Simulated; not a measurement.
**RuRh: one candidate of a structure search**

Where does this trial cell of RuRh go when cell and atoms are let free?

Method: DFT PBE, scalar-relativistic, plane waves, PAW.

### 1 The starting structure

The structure is trigonal, space group R-3m (No. 166). The conventional cell has a = 3.473 Å, b = 3.473 Å, c = 9.427 Å, α = 90.00°, β = 90.00°, γ = 120.00°. Ru (site symmetry -3m) is surrounded by 6 Rh at 2.55 Å. Rh (site symmetry -3m) has 6 Ru at 2.55 Å in its first shell of neighbours.

As a file:

```xyz
2
Lattice="1.7367 1.0027 3.1423 -1.7367 1.0027 3.1423 0.0000 -2.0053 3.1423" Properties=species:S:1:pos:R:3 pbc="T T T"
Ru    0.0000    0.0000    0.0000
Rh    0.0000    0.0000    4.7135
```

A structure generator made this guess: random cell by space group and Wyckoff sites (R-3m, No. 166). Lengths come from tabulated atomic sizes and are only a guess.

### 2 Probe: one point on a coarse mesh

File input.yaml:

```yaml
crystal:
  lattice:
    - [1.73665704, 1.00265941, 3.14230209]
    - [-1.73665704, 1.00265941, 3.14230209]
    - [0.0, -2.00531882, 3.14230209]
  atoms:
    - { symbol: Ru, position: [0.0, 0.0, 0.0] }
    - { symbol: Rh, position: [0.5, 0.5, 0.5] }
basis:
  ecutwfc: 420
kpoints:
  mp_grid: { grid: [6, 6, 6] }
hamiltonian:
  xc: pbe
scf:
  occupations: { method: gaussian, width: 0.1 }
  lower_state_search: "off"
output:
  forces: true
  stress: true
  eigenvalues: true
```

On the command line:

```bash
dft run input.yaml --threads 1 --pin off --max-ram 2560MiB --backend cpu --events-out ev --progress --plain --runs-dir out
```

Output (excerpt; [...] marks lines left out):

```text
[...]
SCF converged after 6 iterations
Free energy (F): -12279.445837 eV
[...]
E sigma→0 (E₀):  -12279.433433 eV
Entropy (-TS):   -0.024808 eV (-12.404 meV/atom)
Fermi energy:    18.329670 eV
[...]
--- Forces (eV/Å), atoms counted from 1 ---
  atom   1  Ru    -0.00000000     0.00000000     0.00000000
  atom   2  Rh    -0.00000000    -0.00000000    -0.00000000
[...]
--- Stress (GPa, compression-positive) ---
       -5.345059       0.000000       0.000000
        0.000000      -5.345059      -0.000000
        0.000000      -0.000000      -1.716427
  P = ⅓ Tr σ = -4.1355 GPa (-41.355 kbar)
--- Band table (eV; the first three rows and the last of 32) ---
  k-point 0: bands = ["-60.2839", "-54.1504", "-28.2340", "-28.1774", "-28.1774", "-24.1322", "-24.1322", "-24.1171", "11.5172", "13.3366", "13.3366", "13.5207", "14.1505", "14.1505", "19.3231", "19.3231", "19.4361", "21.1667", "21.1667", "27.3183", "29.4243"]
[...]
```

It took 1.3 s on 1 thread of Arm Neoverse V1, shared host; peak memory 0.29 GiB.

Read-out: pressure -4.1 GPa, largest force 0.00 eV/Å, gap on this mesh none (metal). A cheap, loose relaxation comes first.

### 3 Coarse relaxation

input.yaml: that of step 2 with these lines changed.

```diff
@@ -21 +21,6 @@
   eigenvalues: true
+relax:
+  adjacent_minimum: "off"
+  f_tol: 0.04
+  max_steps: 70
+  cell: { stress_tol: 0.4 }
```

On the command line:

```bash
dft run input.yaml --threads 1 --pin off --max-ram 2560MiB --backend cpu --events-out ev --progress --plain --runs-dir out
```

Output:

```text
Warning: RAYON_NUM_THREADS=1 ignored (pool sized by the plan → 1); use --threads N
Engine: dft, aarch64-unknown-linux-gnu
Pseudopotentials: kind: paw
Pseudopotential: Ru, paw, valence charge 16, recommended cutoff 420 eV (normal), Ru.paw
Pseudopotential: Rh, paw, valence charge 17, recommended cutoff 420 eV (normal), Rh.paw
Functional definition: PBE
  parameter kappa = 0.804
  parameter beta = 0.06672455060314922
  exchange = pbe_x(kappa = kappa, mu = beta*pi^2/3)
  correlation = pbe_c(beta = beta)
Crystal: 2 atoms, lattice volume = 32.830 Å³
Basis set: ecut = 420 eV, 635 PW (Γ), exchange–correlation on 50×50×50 points (8 copies of the dense FFT grid, shifted against one another)
Bands: 21, of which v1, the nominal top of the filled ones, is band 17 counted from 1 (16 counted from 0)
Symmetry: 12 space group operations
Space group: R-3m (ITA 166), of the structure as read, at distance tolerance 3.2e-5 Å
k-points: 32 of 216
Non-local potential: Ru, projectors of the file, l = 0: 3, l = 1: 2, l = 2: 2, l = 3: 1
Non-local potential: Rh, projectors of the file, l = 0: 3, l = 1: 2, l = 2: 2, l = 3: 1
PAW form: soft (Blöchl's): semilocal exchange-correlation on the pseudo side does not see the compensation charge
PAW one-centre angular grid: Ru, 590 points (default); XC on 64 Gauss nodes
PAW one-centre angular grid: Rh, 590 points (default); XC on 64 Gauss nodes
Initial density: superposition of atomic densities (neutral atoms: chi_scale 0, normalization atom), corrected by the library's trained network
Initial wavefunctions: pseudopotential atomic-orbital guess
Functional: x = pbe(κ = 0.804, μ = 0.2195149727645171), c = pbe(β = 0.06672455060314922)
SCF iter   1: F=—  HF=-12279.450361 eV  |F-HF|=—  |Δ(HF+E_count)|=         —  Δρ=1.38e-2  dr2=4.02e-2  ethr=1.77e-3  ⟨swp⟩=5.0  Hψ=2671  notcnv=0
preconditioner: auto → Kerker (q_TF=auto, 2.731 Å⁻¹)  [metal: Δε(μ)=0.013 eV  Ē_g=6.257 eV  σ=0.100 eV  W_gap=0.07  n_scr=14 (ndim 8)  ℏωp=26.7 eV  f_vac=0.000  D(μ)=4.76/eV (n_scr^D=70)]
SCF iter   2: F=—  HF=-12279.446765 eV  |F-HF|=—  |Δ(HF+E_count)|=   3.60e-3  Δρ=6.16e-3  dr2=9.01e-3  ethr=1.22e-4  ⟨swp⟩=1.0  Hψ=928  notcnv=0
SCF iter   3: F=—  HF=-12279.445802 eV  |F-HF|=—  |Δ(HF+E_count)|=   9.63e-4  Δρ=1.09e-3  dr2=1.80e-4  ethr=2.73e-5  ⟨swp⟩=1.0  Hψ=662  notcnv=0
SCF iter   4: F=—  HF=-12279.445837 eV  |F-HF|=—  |Δ(HF+E_count)|=   3.48e-5  Δρ=1.65e-4  dr2=7.06e-6  ethr=5.46e-7  ⟨swp⟩=2.2  Hψ=1095  notcnv=0
SCF iter   5: F=—  HF=-12279.445837 eV  |F-HF|=—  |Δ(HF+E_count)|=   5.51e-7  Δρ=5.53e-5  dr2=6.09e-7  ethr=2.14e-8  ⟨swp⟩=2.2  Hψ=940  notcnv=0
SCF iter   6: F=-12279.445837 eV  HF=-12279.445837 eV  |F-HF|=1.89e-8  |Δ(HF+E_count)|=   6.47e-8  Δρ=1.59e-5  dr2=5.41e-8  ethr=3.03e-10  ⟨swp⟩=5.3  Hψ=2790  notcnv=0
SCF 1 converged in 6 iterations: F = -12279.445837 eV  dr2 = 5.41e-8
relax step   1: F+E_penalty+E_count = -12279.44583673 eV  Δ(F+E_penalty+E_count) = +0.000e0 eV  max|allowed force component| = 5.890e-29 eV/Å  Δτ_max = 0.0000 Å  P = -4.136 GPa  Ω = 32.830 Å³  (6 SCF iters, dr2 threshold 1.00e-7 eV, accepted)
Crystal: 2 atoms, lattice volume = 31.438 Å³
Basis set: ecut = 420 eV, 617 PW (Γ), exchange–correlation on 50×50×50 points (8 copies of the dense FFT grid, shifted against one another)
Initial density: handed on by an earlier stage of this run
Initial wavefunctions: those handed on with the density
iter 1 solved again at ethr=4.10e-5 eV; its pass at ethr=3.10e-3 eV (dr2=1.35e-2 eV) is discarded
SCF iter   1: F=—  HF=-12279.479237 eV  |F-HF|=—  |Δ(HF+E_count)|=         —  Δρ=6.68e-3  dr2=1.26e-2  ethr=4.10e-5  ⟨swp⟩=2.2  Hψ=4036  notcnv=0
preconditioner: auto → Kerker (q_TF=auto, 2.750 Å⁻¹)  [metal: Δε(μ)=0.058 eV  Ē_g=6.553 eV  σ=0.100 eV  W_gap=0.30  n_scr=14 (ndim 8)  ℏωp=27.3 eV  f_vac=0.000  D(μ)=2.76/eV (n_scr^D=34)]
SCF iter   2: F=—  HF=-12279.477623 eV  |F-HF|=—  |Δ(HF+E_count)|=   1.61e-3  Δρ=3.57e-3  dr2=3.07e-3  ethr=3.82e-5  ⟨swp⟩=1.0  Hψ=672  notcnv=0
SCF iter   3: F=—  HF=-12279.477212 eV  |F-HF|=—  |Δ(HF+E_count)|=   4.11e-4  Δρ=7.20e-4  dr2=1.15e-4  ethr=9.30e-6  ⟨swp⟩=1.1  Hψ=693  notcnv=0
SCF iter   4: F=—  HF=-12279.477209 eV  |F-HF|=—  |Δ(HF+E_count)|=   3.55e-6  Δρ=1.26e-4  dr2=3.98e-6  ethr=3.49e-7  ⟨swp⟩=2.0  Hψ=949  notcnv=0
SCF iter   5: F=—  HF=-12279.477210 eV  |F-HF|=—  |Δ(HF+E_count)|=   7.34e-7  Δρ=3.68e-5  dr2=4.21e-7  ethr=1.21e-8  ⟨swp⟩=2.1  Hψ=1059  notcnv=0
SCF iter   6: F=-12279.477210 eV  HF=-12279.477210 eV  |F-HF|=1.50e-9  |Δ(HF+E_count)|=   4.92e-8  Δρ=1.08e-5  dr2=2.03e-8  ethr=6.06e-10  ⟨swp⟩=4.1  Hψ=2290  notcnv=0
SCF 2 converged in 6 iterations: F = -12279.477210 eV  dr2 = 2.03e-8
relax step   2: F+E_penalty+E_count = -12279.47720963 eV  Δ(F+E_penalty+E_count) = -3.137e-2 eV  max|allowed force component| = 1.346e-28 eV/Å  Δτ_max = 0.0000 Å  P = +3.389 GPa  Ω = 31.438 Å³  energy of the carried Pulay correction = +6.740e-4 eV  (6 SCF iters, dr2 threshold 2.00e-7 eV, accepted)
Crystal: 2 atoms, lattice volume = 31.699 Å³
Basis set: ecut = 420 eV, 623 PW (Γ), exchange–correlation on 50×50×50 points (8 copies of the dense FFT grid, shifted against one another)
iter 1 solved again at ethr=2.02e-6 eV; its pass at ethr=3.10e-3 eV (dr2=6.66e-4 eV) is discarded
SCF iter   1: F=—  HF=-12279.485583 eV  |F-HF|=—  |Δ(HF+E_count)|=         —  Δρ=1.93e-3  dr2=6.25e-4  ethr=2.02e-6  ⟨swp⟩=2.0  Hψ=4032  notcnv=0
preconditioner: auto → Kerker (q_TF=auto, 2.747 Å⁻¹)  [metal: Δε(μ)=0.030 eV  Ē_g=6.441 eV  σ=0.100 eV  W_gap=0.17  n_scr=14 (ndim 8)  ℏωp=27.2 eV  f_vac=0.000  D(μ)=2.78/eV (n_scr^D=34)]
SCF iter   2: F=—  HF=-12279.485578 eV  |F-HF|=—  |Δ(HF+E_count)|=   4.72e-6  Δρ=1.11e-3  dr2=1.99e-4  ethr=1.89e-6  ⟨swp⟩=1.0  Hψ=672  notcnv=0
SCF iter   3: F=—  HF=-12279.485580 eV  |F-HF|=—  |Δ(HF+E_count)|=   1.60e-6  Δρ=1.12e-4  dr2=2.00e-6  ethr=6.04e-7  ⟨swp⟩=1.0  Hψ=672  notcnv=0
iter 4 did not close the SCF: its close was put off for the readings that it lacked (scf_convergence_deferred on its scf_iter line)
SCF iter   4: F=-12279.485580 eV  HF=-12279.485580 eV  |F-HF|=1.63e-8  |Δ(HF+E_count)|=   6.73e-7  Δρ=1.90e-5  dr2=7.93e-8  ethr=6.06e-9  ⟨swp⟩=2.3  Hψ=1133  notcnv=0
iter 5 did not close the SCF: its close was put off for the readings that it lacked (scf_convergence_deferred on its scf_iter line)
SCF iter   5: F=-12279.485580 eV  HF=-12279.485580 eV  |F-HF|=5.00e-10  |Δ(HF+E_count)|=   2.49e-8  Δρ=5.52e-6  dr2=8.86e-9  ethr=2.40e-10  ⟨swp⟩=2.2  Hψ=989  notcnv=0
SCF iter   6: F=-12279.485580 eV  HF=-12279.485580 eV  |F-HF|=1.24e-10  |Δ(HF+E_count)|=   1.39e-9  Δρ=1.62e-6  dr2=6.83e-10  ethr=2.68e-11  ⟨swp⟩=2.0  Hψ=2017  notcnv=0
SCF 3 converged in 6 iterations: F = -12279.485580 eV  dr2 = 6.83e-10
relax step   3: F+E_penalty+E_count = -12279.48558028 eV  Δ(F+E_penalty+E_count) = -8.371e-3 eV  max|allowed force component| = 6.311e-29 eV/Å  Δτ_max = 0.0000 Å  P = +0.987 GPa  Ω = 31.699 Å³  energy of the carried Pulay correction = +5.347e-4 eV  (6 SCF iters, dr2 threshold 2.00e-7 eV, accepted)
Crystal: 2 atoms, lattice volume = 31.913 Å³
iter 1 solved again at ethr=6.87e-7 eV; its pass at ethr=3.10e-3 eV (dr2=2.27e-4 eV) is discarded
SCF iter   1: F=—  HF=-12279.485888 eV  |F-HF|=—  |Δ(HF+E_count)|=         —  Δρ=7.35e-4  dr2=2.01e-4  ethr=6.87e-7  ⟨swp⟩=2.2  Hψ=3455  notcnv=0
preconditioner: auto → Kerker (q_TF=auto, 2.744 Å⁻¹)  [metal: Δε(μ)=0.029 eV  Ē_g=6.395 eV  σ=0.100 eV  W_gap=0.16  n_scr=14 (ndim 8)  ℏωp=27.1 eV  f_vac=0.000  D(μ)=2.84/eV (n_scr^D=34)]
SCF iter   2: F=—  HF=-12279.485868 eV  |F-HF|=—  |Δ(HF+E_count)|=   2.02e-5  Δρ=3.74e-4  dr2=4.61e-5  ethr=6.09e-7  ⟨swp⟩=1.0  Hψ=672  notcnv=0
SCF iter   3: F=—  HF=-12279.485859 eV  |F-HF|=—  |Δ(HF+E_count)|=   8.08e-6  Δρ=7.95e-5  dr2=1.87e-6  ethr=1.40e-7  ⟨swp⟩=1.0  Hψ=673  notcnv=0
iter 4 did not close the SCF: its close was put off for the readings that it lacked (scf_convergence_deferred on its scf_iter line)
SCF iter   4: F=-12279.485859 eV  HF=-12279.485859 eV  |F-HF|=1.05e-8  |Δ(HF+E_count)|=   3.34e-7  Δρ=1.74e-5  dr2=9.77e-8  ethr=5.66e-9  ⟨swp⟩=2.5  Hψ=1031  notcnv=0
iter 5 did not close the SCF: its close was put off for the readings that it lacked (scf_convergence_deferred on its scf_iter line)
SCF iter   5: F=-12279.485859 eV  HF=-12279.485859 eV  |F-HF|=1.19e-9  |Δ(HF+E_count)|=   5.79e-9  Δρ=4.52e-6  dr2=4.76e-9  ethr=2.96e-10  ⟨swp⟩=2.3  Hψ=1157  notcnv=0
SCF iter   6: F=-12279.485859 eV  HF=-12279.485859 eV  |F-HF|=2.73e-11  |Δ(HF+E_count)|=   1.42e-9  Δρ=1.27e-6  dr2=4.04e-10  ethr=1.44e-11  ⟨swp⟩=2.0  Hψ=1873  notcnv=0
SCF 4 converged in 6 iterations: F = -12279.485859 eV  dr2 = 4.04e-10
relax step   4: F+E_penalty+E_count = -12279.48585915 eV  Δ(F+E_penalty+E_count) = -2.789e-4 eV  max|allowed force component| = 1.683e-29 eV/Å  Δτ_max = 0.0000 Å  P = -0.317 GPa  Ω = 31.913 Å³  energy of the carried Pulay correction = +4.287e-4 eV  (6 SCF iters, dr2 threshold 2.00e-7 eV, accepted)
Basis set: ecut = 420 eV, 623 PW (Γ), exchange–correlation on 54×54×54 points (8 copies of the dense FFT grid, shifted against one another)
Initial wavefunctions: pseudopotential atomic-orbital guess (no wavefunctions were taken with the density)
iter 1 solved again at ethr=4.45e-8 eV; its pass at ethr=3.10e-3 eV (dr2=1.47e-5 eV) is discarded
SCF iter   1: F=—  HF=-12279.485300 eV  |F-HF|=—  |Δ(HF+E_count)|=         —  Δρ=3.92e-4  dr2=2.55e-6  ethr=4.45e-8  ⟨swp⟩=3.0  Hψ=4701  notcnv=0
preconditioner: auto → Kerker (q_TF=auto, 2.744 Å⁻¹)  [metal: Δε(μ)=0.028 eV  Ē_g=6.395 eV  σ=0.100 eV  W_gap=0.16  n_scr=14 (ndim 8)  ℏωp=27.1 eV  f_vac=0.000  D(μ)=2.83/eV (n_scr^D=34)]
SCF iter   2: F=—  HF=-12279.485393 eV  |F-HF|=—  |Δ(HF+E_count)|=   9.27e-5  Δρ=1.95e-4  dr2=5.19e-7  ethr=7.73e-9  ⟨swp⟩=1.0  Hψ=672  notcnv=0
SCF iter   3: F=—  HF=-12279.485426 eV  |F-HF|=—  |Δ(HF+E_count)|=   3.27e-5  Δρ=2.31e-5  dr2=1.79e-8  ethr=1.57e-9  ⟨swp⟩=2.4  Hψ=1203  notcnv=0
iter 4 did not close the SCF: its close was put off for the readings that it lacked (scf_convergence_deferred on its scf_iter line)
SCF iter   4: F=-12279.485426 eV  HF=-12279.485426 eV  |F-HF|=3.64e-11  |Δ(HF+E_count)|=   3.79e-7  Δρ=2.24e-6  dr2=2.88e-10  ethr=5.44e-11  ⟨swp⟩=2.7  Hψ=1129  notcnv=0
iter 5 did not close the SCF: its close was put off for the readings that it lacked (scf_convergence_deferred on its scf_iter line)
SCF iter   5: F=-12279.485426 eV  HF=-12279.485426 eV  |F-HF|=4.91e-11  |Δ(HF+E_count)|=  1.64e-11  Δρ=6.06e-7  dr2=2.41e-11  ethr=1.00e-12  ⟨swp⟩=1.3  Hψ=757  notcnv=0
SCF iter   6: F=-12279.485426 eV  HF=-12279.485426 eV  |F-HF|=0.00e0  |Δ(HF+E_count)|=  4.91e-11  Δρ=1.05e-7  dr2=1.54e-12  ethr=1.00e-12  ⟨swp⟩=2.0  Hψ=1981  notcnv=0
SCF 5 converged in 6 iterations: F = -12279.485426 eV  dr2 = 1.54e-12
relax step   5: F+E_penalty+E_count = -12279.48542595 eV  Δ(F+E_penalty+E_count) = +4.332e-4 eV  max|allowed force component| = 1.683e-29 eV/Å  Δτ_max = 0.0000 Å  P = -0.303 GPa  Ω = 31.913 Å³  stress off target by 3.69e-1 GPa  SCF on the basis re-selected at this cell (its energy is not comparable with the rows above)  (6 SCF iters)
basis re-selected at this cell: Δ(F+E_penalty+E_count) = +4.332e-4 eV, ΔP = +0.015 GPa vs the last step (what re-selecting the basis moved, of the pressure what is left beyond the Pulay correction that the steps carried, after the strain that the cell walked since its last selection, with what the two solves' SCF thresholds leave and, on support functions, any second-order correction that the steps lacked; it is no measure of the basis error at this ecutwfc). The dense FFT grid was sized anew with the basis: this SCF ran on 27×27×27 points, the steps before it on 25×25×25, so part of this shift can come from that change (see relax.cell in the input reference). This SCF's stress stands 3.69e-1 GPa from its target on what of the cell is left free (relax.cell.stress_tol is 4.00e-1 GPa) and its largest allowed force component is 1.68e-29 eV/Å (relax.f_tol is 4.00e-2 eV/Å): within both
SCF converged after 6 iterations
Free energy (F): -12279.485426 eV
Harris-Foulkes:  -12279.485426 eV  (|F-HF|=0.00e0)
Internal energy: -12279.471280 eV  (E = F + TS)
E sigma→0 (E₀):  -12279.478353 eV
Entropy (-TS):   -0.014146 eV (-7.073 meV/atom)
Fermi energy:    19.066916 eV
--- Per-component energies (eV) ---
  E_band       = -257.424220
  E_kinetic    = 1087.232035
  E_local      = -3319.436145  (includes V_loc(G=0)·N_el)
  E_nonlocal   = 702.176377
  E_hartree    = 1141.440638
  E_xc         = -410.262683
  E_vxc        = -514.791739  (∫ρ·V_xc dr)
  E_paw        = -7049.397690  (= ΣΔE_a)
  E_vpaw       = -495.486757  (= ΣTr[D̂ρ^β])
  E_aug_tail   = 0.000728  (compensation charges beyond the density's cutoff)
  E_ewald      = -4431.224540
  E_smearing   = -0.014146  (= −TS)
  E_closure    = -0.000000  (closes the sum)
  Σ components = -12279.485426   (vs F -12279.485426, Δ=0.00e0)
--- Forces (eV/Å), atoms counted from 1 ---
  atom   1  Ru    -0.00000000     0.00000000    -0.00000000
  atom   2  Rh    -0.00000000     0.00000000     0.00000000
  max |Σ_I F_I| component: 3.37e-29 eV/Å
--- Stress (GPa, compression-positive) ---
       -0.368788      -0.000000       0.000000
       -0.000000      -0.368788      -0.000000
        0.000000      -0.000000      -0.170253
  P = ⅓ Tr σ = -0.3026 GPa (-3.026 kbar)
--- Band table (eV; the first three rows and the last of 32) ---
  k-point 0: bands = ["-59.6700", "-53.5240", "-27.6662", "-27.5380", "-27.5380", "-23.5020", "-23.4877", "-23.4877", "12.0167", "13.8146", "14.0005", "14.0005", "14.8901", "14.8901", "19.8717", "19.8717", "19.9906", "21.8007", "21.8007", "26.8369", "30.3377"]
  k-point 1: bands = ["-59.6686", "-53.5235", "-27.6577", "-27.5468", "-27.5383", "-23.5157", "-23.5125", "-23.4984", "12.6806", "14.2068", "14.2668", "14.3592", "14.8390", "15.2696", "19.3894", "19.7126", "19.7913", "20.5976", "20.9973", "28.0730", "29.5485"]
  k-point 2: bands = ["-59.6656", "-53.5226", "-27.6408", "-27.5645", "-27.5390", "-23.5625", "-23.5423", "-23.5196", "14.2739", "14.8715", "15.0418", "15.3033", "15.3705", "16.2589", "18.2593", "18.6520", "19.0460", "19.3564", "19.4606", "24.8211", "30.1939"]
  k-point 31: bands = ["-59.6672", "-53.5274", "-27.6396", "-27.5279", "-27.5279", "-23.5735", "-23.5127", "-23.5127", "14.6698", "14.8635", "16.3206", "16.3206", "16.9836", "16.9836", "17.0977", "17.0977", "18.0361", "18.0361", "18.5182", "19.3008", "33.6204"]
--- Relaxed structure (4 steps of the walk, 4 accepted, 1 SCFs on fresh bases) ---
  F+E_penalty+E_count = -12279.48542595 eV   max|allowed force component| = 1.683e-29 eV/Å   (the final SCF, on the basis selected at the relaxed cell)
  cell:  # Å, volume = 31.9132 Å³
    - [1.6769010722012019, 0.9681592854397358, 3.2761624363425774]
    - [-1.6769010722012019, 0.9681592854397358, 3.2761624363425774]
    - [4.420434409383445e-33, -1.9363185708794721, 3.2761624363425774]
  atoms:
    - { symbol: Ru, position: [-1.7481277569012296e-35, -1.7481277569012296e-35, 1.4532417304616008e-35] }
    - { symbol: Rh, position: [0.5000000000000001, 0.5000000000000001, 0.5000000000000002] }
```

Wall time 7.3 s (1 thread of Arm Neoverse V1, shared host); peak memory 0.31 GiB.

Step by step:

```csv
step,E - E(step 1) (eV/cell),largest force component (eV/Å),pressure (GPa),volume (Å³)
1,0.0000,0.0000,-4.14,32.83
2,-0.0314,0.0000,3.39,31.44
3,-0.0397,0.0000,0.99,31.70
4,-0.0400,0.0000,-0.32,31.91
5,-0.0396,0.0000,-0.30,31.91
```

Step 1 is the start. Step 5 repeats the geometry before it on a plane-wave basis chosen anew for that cell, so its energy need not be comparable with the rows above.

Lengths and angles in the start's conventional setting:

|  | before | after | change |
| --- | --- | --- | --- |
| a (Å) | 3.473 | 3.354 | -3.4 % |
| b (Å) | 3.473 | 3.354 | -3.4 % |
| c (Å) | 9.427 | 9.828 | +4.3 % |
| volume (Å³/atom) | 16.41 | 15.96 | -2.8 % |
| shortest distance (Å) | 2.548 | 2.536 | -0.4 % |
| space group (0.01 Å) | R-3m | R-3m | same |

Forces and stress were held to the start's 12 operations: a distortion of lower symmetry was not tested.

### 4 Spin check on a coarse mesh

File input.yaml:

```yaml
crystal:
  lattice:
    - [1.6769010722, 0.9681592854, 3.2761624363]
    - [-1.6769010722, 0.9681592854, 3.2761624363]
    - [0.0, -1.9363185709, 3.2761624363]
  atoms:
    - { symbol: Ru, position: [0.0, 0.0, 0.0], spin: 1.0 }
    - { symbol: Rh, position: [0.5, 0.5, 0.5], spin: 1.0 }
basis:
  ecutwfc: 420
kpoints:
  mp_grid: { grid: [6, 6, 6] }
hamiltonian:
  xc: pbe
scf:
  occupations: { method: gaussian, width: 0.1 }
  lower_state_search: "off"
output:
  forces: true
  stress: true
  eigenvalues: true
  populations: true
magnetization:
  spin_polarized: true
```

On the command line:

```bash
dft run input.yaml --threads 1 --pin off --max-ram 2560MiB --backend cpu --events-out ev --progress --plain --runs-dir out
```

Output (excerpt; [...] marks lines left out):

```text
[...]
SCF converged after 23 iterations
Magnetization: 0.0000 μB (16.5000 up, 16.5000 down)
Absolute magnetization: 0.0000 μB (∫|ρ↑−ρ↓|, with the PAW one-centre terms)
Spin contamination: 0.0000 ħ² per cell (⟨S²⟩ above its minimum at these occupations)
Per-site moments (μB) at R_I (Å): [(1.122188881230684e-6, 1.0462092746808263), (1.304615819106086e-6, 1.0462092746808263)]
Free energy (F): -12279.485426 eV
[...]
E sigma→0 (E₀):  -12279.478353 eV
Entropy (-TS):   -0.014146 eV (-7.073 meV/atom)
Fermi energy:    19.066916 eV
[...]
--- Forces (eV/Å), atoms counted from 1 ---
  atom   1  Ru     0.00000000     0.00000000     0.00000000
  atom   2  Rh    -0.00000000     0.00000000    -0.00000000
[...]
--- Stress (GPa, compression-positive) ---
       -0.368787       0.000000      -0.000000
        0.000000      -0.368787      -0.000000
       -0.000000      -0.000000      -0.170254
  P = ⅓ Tr σ = -0.3026 GPa (-3.026 kbar)
--- Band table (eV; the first three rows and the last of 64) ---
  k-point 0 ↑: bands = ["-59.6700", "-53.5240", "-27.6662", "-27.5380", "-27.5380", "-23.5020", "-23.4877", "-23.4877", "12.0167", "13.8146", "14.0005", "14.0005", "14.8901", "14.8901", "19.8717", "19.8717", "19.9906", "21.8007", "21.8007", "26.8369", "30.3377", "32.9900"]
[...]
--- Löwdin populations: 2 sites ---
  site symbol       q [e]    m [muB]
     0     Ru     15.9806     0.0000
     1     Rh     16.8584     0.0000
  spilling = 0.004880 (of n_electrons = 33.000000)
```

Run time: 6.5 s. Hardware: 1 thread of Arm Neoverse V1, shared host; peak memory 0.31 GiB.

By site:

```tsv
atom	Löwdin electrons
Ru1	15.98
Rh2	16.86
```

The Löwdin counts miss 0.16 of the 33 electrons, which the atomic orbitals do not span, so they are no charges.

The same cell is solved with trial moments on Rh and Ru. The largest site moment that stays is 0.00 μB and the cell's total 0.00 μB. The workflow keeps spin only above 0.25 μB on a site, so the next run goes without spin.

(Part 1 of 2 ends here.)
